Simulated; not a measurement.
# PtS2: how the settings move a single-point run

How sensitive is a single-point run of PtS2 to its settings? A reference run comes first, then two runs with altered input. The cell is built on a prototype (fluorite) and needn't be the phase found in nature.

Program: an electronic-structure code. Level of theory: reference: DFT, PBE, plane waves, PAW. These are calculated values, not measurements.

## 1. The starting structure

Symmetry: Fm-3m, No. 225, cubic system. The conventional cell has a = 5.952 Å, b = 5.952 Å, c = 5.952 Å, α = 90.00°, β = 90.00°, γ = 90.00°. Pt (site symmetry m-3m) has 8 S at 2.58 Å as nearest neighbours. S (site symmetry -43m) is surrounded by 4 Pt at 2.58 Å.

Coordinates:

```
CELL_PARAMETERS angstrom
0.00000 2.97579 2.97579
2.97579 0.00000 2.97579
2.97579 2.97579 0.00000
ATOMIC_POSITIONS crystal
Pt 0.00000 0.00000 0.00000
S 0.25000 0.25000 0.25000
S 0.75000 0.75000 0.75000
```

## 2. The reference run

The input, input.yaml:

```yaml
crystal:
  lattice:
    - [0.0, 2.9757935506, 2.9757935506]
    - [2.9757935506, 0.0, 2.9757935506]
    - [2.9757935506, 2.9757935506, 0.0]
  atoms:
    - { symbol: Pt, position: [0.0, 0.0, 0.0] }
    - { symbol: S, position: [0.25, 0.25, 0.25] }
    - { symbol: S, position: [0.75, 0.75, 0.75] }
kpoints:
  mp_grid: { grid: [6, 6, 6] }
hamiltonian:
  xc: pbe
scf:
  occupations: { method: fermi_dirac, width: 0.02 }
  n_extra_bands: 4
output:
  forces: true
  stress: true
  eigenvalues: true
```

Started as:

```bash
$ dft run input.yaml --threads 4 --pin off --max-ram 3686MiB --backend cpu --events-out ev --progress --plain --runs-dir out
```

The main lines of its log:

```text
[...]
Basis set: ecut = 420 eV, 965 PW (Γ), exchange–correlation on 60×60×60 points (8 copies of the dense FFT grid, shifted against one another)
[...]
k-points: 16 of 216
[...]
SCF iter   1: F=—  HF=-14326.384517 eV  |F-HF|=—  |Δ(HF+E_count)|=         —  Δρ=7.75e-3  dr2=2.01e-2  ethr=1.77e-3  ⟨swp⟩=5.9  Hψ=1519  notcnv=0
preconditioner: auto → LDOS  [insulator: Δε(μ)=0.245 eV  Ē_g=8.779 eV  σ=0.020 eV  W_gap=0.76  n_scr=14 (ndim 8)  ℏωp=24.0 eV  f_vac=0.032  D(μ)=1.58/eV (n_scr^D=14)  ε∞_Penn≈8.5  β→1.0]
SCF iter   2: F=—  HF=-14326.382486 eV  |F-HF|=—  |Δ(HF+E_count)|=   2.03e-3  Δρ=2.46e-3  dr2=3.03e-3  ethr=6.70e-5  ⟨swp⟩=2.1  Hψ=648  notcnv=0
[...]
SCF iter   5: F=—  HF=-14326.381762 eV  |F-HF|=—  |Δ(HF+E_count)|=   4.47e-6  Δρ=5.07e-6  dr2=1.37e-8  ethr=8.88e-9  ⟨swp⟩=2.2  Hψ=478  notcnv=0
SCF iter   6: F=-14326.381762 eV  HF=-14326.381762 eV  |F-HF|=3.64e-11  |Δ(HF+E_count)|=   1.63e-8  Δρ=6.34e-7  dr2=7.80e-11  ethr=4.57e-11  ⟨swp⟩=2.0  Hψ=1097  notcnv=0
[...]
SCF converged after 6 iterations
Free energy (F): -14326.381762 eV
[...]
E sigma→0 (E₀):  -14326.380639 eV
[...]
Fermi energy:    12.521708 eV
[...]
  P = ⅓ Tr σ = 1.3222 GPa (13.222 kbar)
[...]
```

Run time: 0.76 s. Hardware: 4 threads of Arm Neoverse N1, shared host; peak memory 0.31 GiB.

## 3. Changed: preconditioner resta

input.yaml, as its differences from that of step 2:

```diff
@@ -16,2 +16,3 @@
   n_extra_bands: 4
+  mixing: { preconditioner: resta }
 output:
```

Started as:

```bash
$ dft run input.yaml --threads 4 --pin off --max-ram 3686MiB --backend cpu --events-out ev --progress --plain --runs-dir out
```

The program printed, cut to the lines that bear on the results:

```text
Warning: RAYON_NUM_THREADS=4 ignored (pool sized by the plan → 4); use --threads N
scf.n_extra_bands = 4 over 15 filled bands (N_el = 30.0): the run solves 19 bands
[...]
Pseudopotentials: kind: paw
Pseudopotential: Pt, paw, valence charge 18, recommended cutoff 420 eV (normal), Pt.paw
Pseudopotential: S, paw, valence charge 6, recommended cutoff 420 eV (normal), S.paw
Functional definition: PBE
[...]
Crystal: 3 atoms, lattice volume = 52.703 Å³
Basis set: ecut = 420 eV, 965 PW (Γ), exchange–correlation on 60×60×60 points (8 copies of the dense FFT grid, shifted against one another)
Bands: 19, of which v1, the nominal top of the filled ones, is band 15 counted from 1 (14 counted from 0)
Symmetry: 48 space group operations
Space group: Fm-3m (ITA 225), of the structure as read, at distance tolerance 3.7e-5 Å
k-points: 16 of 216
[...]
SCF iter   1: F=—  HF=-14326.384517 eV  |F-HF|=—  |Δ(HF+E_count)|=         —  Δρ=7.75e-3  dr2=2.01e-2  ethr=1.77e-3  ⟨swp⟩=5.9  Hψ=1519  notcnv=0
[...]
SCF iter   7: F=-14326.381762 eV  HF=-14326.381762 eV  |F-HF|=7.85e-9  |Δ(HF+E_count)|=   3.35e-7  Δρ=2.87e-6  dr2=3.95e-9  ethr=3.33e-10  ⟨swp⟩=5.6  Hψ=1271  notcnv=0
[...]
SCF converged after 7 iterations
Free energy (F): -14326.381762 eV
[...]
E sigma→0 (E₀):  -14326.380639 eV
Entropy (-TS):   -0.002247 eV (-0.749 meV/atom)
Fermi energy:    12.521718 eV
[...]
--- Forces (eV/Å), atoms counted from 1 ---
  atom   1  Pt    -0.00000000    -0.00000000    -0.00000000
  atom   2  S      0.00000000     0.00000000     0.00000000
  atom   3  S      0.00000000     0.00000000     0.00000000
[...]
--- Stress (GPa, compression-positive) ---
        1.322213       0.000000       0.000000
       -0.000000       1.322213       0.000000
        0.000000       0.000000       1.322213
  P = ⅓ Tr σ = 1.3222 GPa (13.222 kbar)
--- Band table (eV; the first three rows and the last of 16) ---
  k-point 0: bands = ["-87.1469", "-41.3522", "-41.3522", "-41.3522", "-3.6904", "0.8208", "5.2001", "5.2001", "5.2001", "8.3611", "8.3611", "10.9789", "10.9789", "10.9789", "12.9152", "12.9152", "12.9152", "15.4138", "16.0685"]
[...]
```

It took 0.8 s on 4 threads of Arm Neoverse N1, shared host; peak memory 0.31 GiB.

With the changed mixing the energy agrees within 0.5 meV/atom. Cost: 7 SCF cycles against 6.

## 4. Changed: mp_grid.grid [4, 4, 4], xc hse06, accuracy low

input.yaml, as its differences from that of step 2:

```diff
@@ -10,5 +10,5 @@
 kpoints:
-  mp_grid: { grid: [6, 6, 6] }
+  mp_grid: { grid: [4, 4, 4] }
 hamiltonian:
-  xc: pbe
+  xc: hse06
 scf:
@@ -20 +20,2 @@
   eigenvalues: true
+accuracy: low
```

Started as:

```bash
$ dft run input.yaml --threads 4 --pin off --max-ram 3686MiB --backend cpu --events-out ev --progress --plain --runs-dir out
```

The program printed, cut to the lines that bear on the results:

```text
Warning: output.stress: scf.convergence.dr2_threshold = 1e-7 eV (the SCF's general default) is looser than the 3e-10 eV advised for a printed stress (1e-10 eV for each atom of the cell: 3). What an SCF threshold leaves in a stress goes as its square root, and in the free energy as the [...]
Warning: output.stress: scf.exx.energy_threshold = 1e-6 eV is looser than the 3e-8 eV advised for a stress under a hybrid functional (1e-8 eV for each atom of the cell: 3). Every SCF of the exchange loop can meet its threshold on dr2 while the loop round them stops early: no threshold on [...]
Warning: RAYON_NUM_THREADS=4 ignored (pool sized by the plan → 4); use --threads N
scf.n_extra_bands = 4 over 15 filled bands (N_el = 30.0): the run solves 19 bands
[...]
[... 3 set-up lines as earlier in the session ...]
Functional definition: HSE06
[...]
Crystal: 3 atoms, lattice volume = 52.703 Å³
Basis set: ecut = 420 eV, 965 PW (Γ), exchange–correlation on 60×60×60 points (8 copies of the dense FFT grid, shifted against one another)
[...]
hybrid outer 2: dexx = +2.930e-7 eV, tail = 2.84e-8 eV, Δε = 9.18e-4 eV (about 3.50e-5 eV left of the loop's levels)
hybrid SCF converged: 2 outer / 10 inner (+8 warm-up), last move |dexx| = 2.93e-7 eV, tail = 2.84e-8 eV
Stability not checked: this state was not tested for a lower state beside it, because the functional holds exact exchange (a hybrid, or Hartree-Fock), whose exchange loop this test does not read (fock_operator; see scf.lower_state_search)
Free energy (F): -14329.035054 eV
Frozen-core exchange: fock
[...]
E sigma→0 (E₀):  -14329.033839 eV
Entropy (-TS):   -0.002430 eV (-0.810 meV/atom)
Fermi energy:    12.700937 eV
[...]
--- Forces (eV/Å), atoms counted from 1 ---
  atom   1  Pt    -0.00000000     0.00000000     0.00000000
  atom   2  S      0.00000000    -0.00000000     0.00000000
  atom   3  S      0.00000000    -0.00000000     0.00000000
[...]
--- Stress (GPa, compression-positive) ---
       -2.885077      -0.000000       0.000000
       -0.000000      -2.885077      -0.000000
        0.000000      -0.000000      -2.885077
  P = ⅓ Tr σ = -2.8851 GPa (-28.851 kbar)
--- Band table (eV; the first three rows and the last of 8) ---
  k-point 0: bands = ["-91.8671", "-44.7683", "-44.7683", "-44.7683", "-5.7644", "-0.8454", "3.9675", "3.9675", "3.9675", "7.1665", "7.1665", "10.5425", "10.5425", "10.5425", "12.9185", "12.9185", "12.9185", "15.9721", "16.3969"]
[...]
```

Run time: 10 s. Hardware: 4 threads of Arm Neoverse N1, shared host; peak memory 0.67 GiB.

A change of functional puts the total energy on another scale; the pressure goes from 1.3 to -2.9 GPa. The k-point mesh and accuracy level changed too.

## 5. All runs together

| run | ending | energy change | pressure (GPa) | gap (eV) | force (eV/Å) | cycles | time |
| --- | --- | --- | --- | --- | --- | --- | --- |
| reference | converged | 0 | 1.3 | 0.00 | 0.00 | 6 | 0.76 s |
| 1: preconditioner resta | converged | 0.0 meV/atom | 1.3 | 0.00 | 0.00 | 7 | 0.8 s |
| 2: mp_grid.grid [4, 4, 4], xc hse06, accuracy low | converged | not comparable | -2.9 | 0.00 | 0.00 | 18 | 10 s |

Residual by cycle in the longest SCF loop of each run; runs are numbered as in the table. The quantity is the density residual dr2, in eV.

| cycle | reference | run 1 | run 2 |
| --- | --- | --- | --- |
| 1 | 0.0201 | 0.0201 | 0.0679 |
| 2 | 0.00303 | 0.00277 | 0.147 |
| 3 | 1.6e-4 | 7.6e-4 | 0.00845 |
| 4 | 2.7e-6 | 4.7e-5 | 6.0e-5 |
| 5 | 1.4e-8 | 3.5e-6 | 3.8e-6 |
| 6 | 7.8e-11 | 1.1e-7 | 5.4e-8 |
| 7 | - | 3.9e-9 | 3.6e-9 |
| 8 | - | - | 1.2e-10 |

What this shows: «preconditioner resta» leaves the energy as it was. Of the variants the dearest is «mp_grid.grid [4, 4, 4], xc hse06, accuracy low» (10 s), the cheapest «preconditioner resta» (0.8 s), on a shared host.
